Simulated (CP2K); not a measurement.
# CsI (SMILES [I][Cs]) at PBE/DZVP-MOLOPT-SR-GTH (core potential)

What is the vertical ionisation energy of CsI at PBE/DZVP-MOLOPT-SR-GTH (core potential)? 

The calculation is run with CP2K 2026.2.

2 further runs of the same task are left out: 1 that didn't finish, 1 set aside as unsound or not needed.

## 1. The structure to begin with

CsI has 2 atoms, charge 0, and is taken as a singlet. SMILES: `[I][Cs]`. Geometry: the measured bond length.

Bond lengths: I1–Cs2 3.315 Å.

## 2. A single-point energy at PBE/DZVP-MOLOPT-SR-GTH (core potential)

Contents of job.inp:

```
&GLOBAL
  PROJECT_NAME job
  RUN_TYPE ENERGY
  PRINT_LEVEL MEDIUM
&END
&FORCE_EVAL
  METHOD QUICKSTEP
  &DFT
    BASIS_SET_FILE_NAME BASIS_MOLOPT
    POTENTIAL_FILE_NAME GTH_POTENTIALS
    &QS
      METHOD GPW
      EPS_DEFAULT 1.0E-10
    &END
    &MGRID
      CUTOFF 400
      REL_CUTOFF 50
      NGRIDS 4
    &END
    &POISSON
      PERIODIC NONE
      POISSON_SOLVER MULTIPOLE
    &END
    &SCF
      SCF_GUESS ATOMIC
      EPS_SCF 1.0E-06
      MAX_SCF 80
      ADDED_MOS 3
      &DIAGONALIZATION
        ALGORITHM STANDARD
      &END
      &MIXING
        METHOD DIRECT_P_MIXING
        ALPHA 0.4
      &END
    &END
    &XC
      &XC_FUNCTIONAL PBE
      &END
    &END
    &PRINT
      &MOMENTS
        PERIODIC F
        REFERENCE COM
        MAX_MOMENT 1
      &END
      &MO ON
        ENERGIES T
        OCCUPATION_NUMBERS T
        NDIGITS 6
        &EACH
          QS_SCF 0
        &END
        ADD_LAST NUMERIC
      &END
      &HIRSHFELD OFF
      &END
    &END
  &END
  &SUBSYS
    &CELL
      ABC 9.4 9.4 12.7
      PERIODIC NONE
    &END
    &COORD
      I      0.000000     0.000000     0.000000
      Cs     0.000000     0.000000     3.315192
    &END
    &TOPOLOGY
      &CENTER_COORDINATES
      &END
    &END
    &KIND I
      BASIS_SET DZVP-MOLOPT-SR-GTH-q7
      POTENTIAL GTH-PBE-q7
    &END
    &KIND Cs
      BASIS_SET DZVP-MOLOPT-SR-GTH-q9
      POTENTIAL GTH-PBE-q9
    &END
  &END
&END
```

Started as:

```
$ OMP_NUM_THREADS=1 cp2k.psmp -i job.inp > job.out 2>&1
```

Standard output:

```text
CP2K| version string:                                       CP2K version 2026.2
[...]
 GLOBAL| Method name                                                        CP2K
[...]
 GLOBAL| Run type                                                         ENERGY
[...]
 DFT| Spin restricted Kohn-Sham (RKS) calculation                            RKS
 DFT| Multiplicity                                                             1
[...]
 DFT| Charge                                                                   0
[...]
 FUNCTIONAL| PBE:
 QS| Method:                                                                 GPW
[...]
 QS| Density cutoff [a.u.]:                                                200.0
[...]
 QS| Relative density cutoff [a.u.]:                                        25.0
[...]
                             - Atoms:                                          2
[...]
                             - Spherical basis functions:                     27
[...]
 Number of electrons:                                                         16
[...]
     1 P_Mix/Diag. 0.40E+00    1.3     0.81644610       -31.5755225275 -3.16E+01
[...]
    12 DIIS/Diag.  0.60E-06    1.4     0.00000032       -31.6560849491 -3.93E-12
  *** SCF run converged in    12 steps ***
[...]
  Overlap energy of the core charge distribution:               0.00000000000001
  Self energy of the core charge distribution:                -66.99751304629606
  Core Hamiltonian energy:                                     13.21340168705249
  Hartree energy:                                              27.60566869131418
  Exchange-correlation energy:                                 -5.47764228113111
  Total energy:                                               -31.65608494906049
[...]
                     Mulliken Population Analysis
 #  Atom  Element  Kind  Atomic population                           Net charge
       1     I        1          7.764942                             -0.764942
       2     Cs       2          8.235058                              0.764942
 # Total charge                             16.000000                 -0.000000
[...]
  Dipole moment [Debye]
    X= -0.5916430E-11 Y= -0.5908407E-11 Z=  0.1172035E+02  Total=     11.7203488
 ENERGY| Total FORCE_EVAL ( QS ) energy [hartree]            -31.656084949060485
[...]
```

It took 18 s on 1 thread of Arm Neoverse V2, shared host; peak memory 0.92 GiB.

## 3. The doublet cation, same level

Contents of gas.inp:

```
&GLOBAL
 PROJECT_NAME gas
 RUN_TYPE ENERGY
 PRINT_LEVEL MEDIUM
&END
&FORCE_EVAL
 METHOD QS
 &DFT
  BASIS_SET_FILE_NAME BASIS_MOLOPT
  POTENTIAL_FILE_NAME GTH_POTENTIALS
  CHARGE 1
  MULTIPLICITY 2
  SPIN_POLARIZED T
  ! Quickstep
  &QS
   METHOD GPW
   EPS_DEFAULT 1.0E-10
  &END
  &MGRID
   CUTOFF 400
   REL_CUTOFF 50
   NGRIDS 4
  &END
  ! no periodic images
  &POISSON
   PERIODIC NONE
   POISSON_SOLVER MULTIPOLE
  &END
  &SCF
   SCF_GUESS ATOMIC
   EPS_SCF 1.0E-06
   MAX_SCF 50
   &OT
    MINIMIZER DIIS
    PRECONDITIONER FULL_SINGLE_INVERSE
   &END
   &OUTER_SCF
    EPS_SCF 1.0E-06
    MAX_SCF 5
   &END
  &END
  &XC
   &XC_FUNCTIONAL PBE
   &END
  &END
  ! extra output
  &PRINT
   &MOMENTS
    PERIODIC F
    REFERENCE COM
    MAX_MOMENT 1
   &END
   &MO_CUBES
    NLUMO 5
    NHOMO -1
    WRITE_CUBE F
   &END
   &HIRSHFELD OFF
   &END
  &END
 &END
 &SUBSYS
  ! box in angstrom
  &CELL
   ABC 9.4 9.4 12.7
   PERIODIC NONE
  &END
  &COORD
   UNIT bohr
   I      0.0000000     0.0000000     0.0000000
   Cs     0.0000000     0.0000000     6.2648049
  &END
  &TOPOLOGY
   &CENTER_COORDINATES
   &END
  &END
  &KIND I
   BASIS_SET DZVP-MOLOPT-SR-GTH-q7
   POTENTIAL GTH-PBE-q7
  &END
  &KIND Cs
   BASIS_SET DZVP-MOLOPT-SR-GTH-q9
   POTENTIAL GTH-PBE-q9
  &END
 &END
&END
```

Started as:

```
$ OMP_NUM_THREADS=1 cp2k.psmp gas.inp > gas.out
```

Standard output:

```text
CP2K| version string:                                       CP2K version 2026.2
[...]
 GLOBAL| Method name                                                        CP2K
[...]
 GLOBAL| Run type                                                         ENERGY
[...]
 DFT| Spin unrestricted (spin-polarized) Kohn-Sham calculation               UKS
 DFT| Multiplicity                                                             2
[...]
 DFT| Charge                                                                   1
[...]
 FUNCTIONAL| PBE:
 QS| Method:                                                                 GPW
[...]
 QS| Density cutoff [a.u.]:                                                200.0
[...]
 QS| Relative density cutoff [a.u.]:                                        25.0
[...]
                             - Atoms:                                          2
[...]
                             - Spherical basis functions:                     27
[...]
 Number of electrons:                                                          8
[...]
     1 OT DIIS     0.80E-01    2.2     0.17117932       -29.7267988851 -2.97E+01
[...]
    43 OT SD       0.80E-01    2.6     0.00000042       -31.3858726361  1.02E-09
  *** SCF run converged in    43 steps ***
[...]
  Overlap energy of the core charge distribution:               0.00000000000001
  Self energy of the core charge distribution:                -66.99751304629606
  Core Hamiltonian energy:                                     13.04236570689336
  Hartree energy:                                              27.80991117822285
  Exchange-correlation energy:                                 -5.24063647494989
  Total energy:                                               -31.38587263612973
[...]
                     Mulliken Population Analysis
 #  Atom  Element  Kind  Atomic population (alpha,beta) Net charge  Spin moment
       1     I        1         3.964798     2.961112     0.074090     1.003686
       2     Cs       2         4.035202     4.038888     0.925910    -0.003686
 # Total charge and spin        8.000000     7.000000     1.000000     1.000000
[...]
  Dipole moment [Debye]
    X= -0.1286732E-04 Y=  0.1267479E-04 Z=  0.6078664E+01  Total=      6.0786645
[...]
 HOMO - LUMO gap [eV] :    0.146698
 ENERGY| Total FORCE_EVAL ( QS ) energy [hartree]            -31.385872636129726
[...]
```

Run time: 6 min. Hardware: 1 thread of Arm Neoverse V2, shared host; peak memory 1.2 GiB.

## 4. What came out

Level: PBE/DZVP-MOLOPT-SR-GTH (core potential).

| quantity | value |
| --- | --- |
| singlet CsI: total energy | -31.65608 Eh |
| singlet CsI: dipole moment | 11.72 D |
| singlet CsI: HOMO energy | -4.02 eV |
| singlet CsI: LUMO energy | -1.62 eV |
| singlet CsI: HOMO–LUMO gap | 2.40 eV |
| doublet cation: total energy | -31.38587 Eh |
| doublet cation: HOMO energy (highest over α and β) | -10.84 eV |
| doublet cation: LUMO energy (lowest over α and β) | -10.70 eV |
| doublet cation: ⟨S²⟩ | 0.752 |
| vertical ionisation energy (to the doublet cation) | 7.353 eV |

What this shows: Removing an electron at fixed nuclei costs 7.35 eV (709 kJ/mol). −ε(HOMO) before ionisation, 4.02 eV, is 3.34 eV below this ionisation energy.
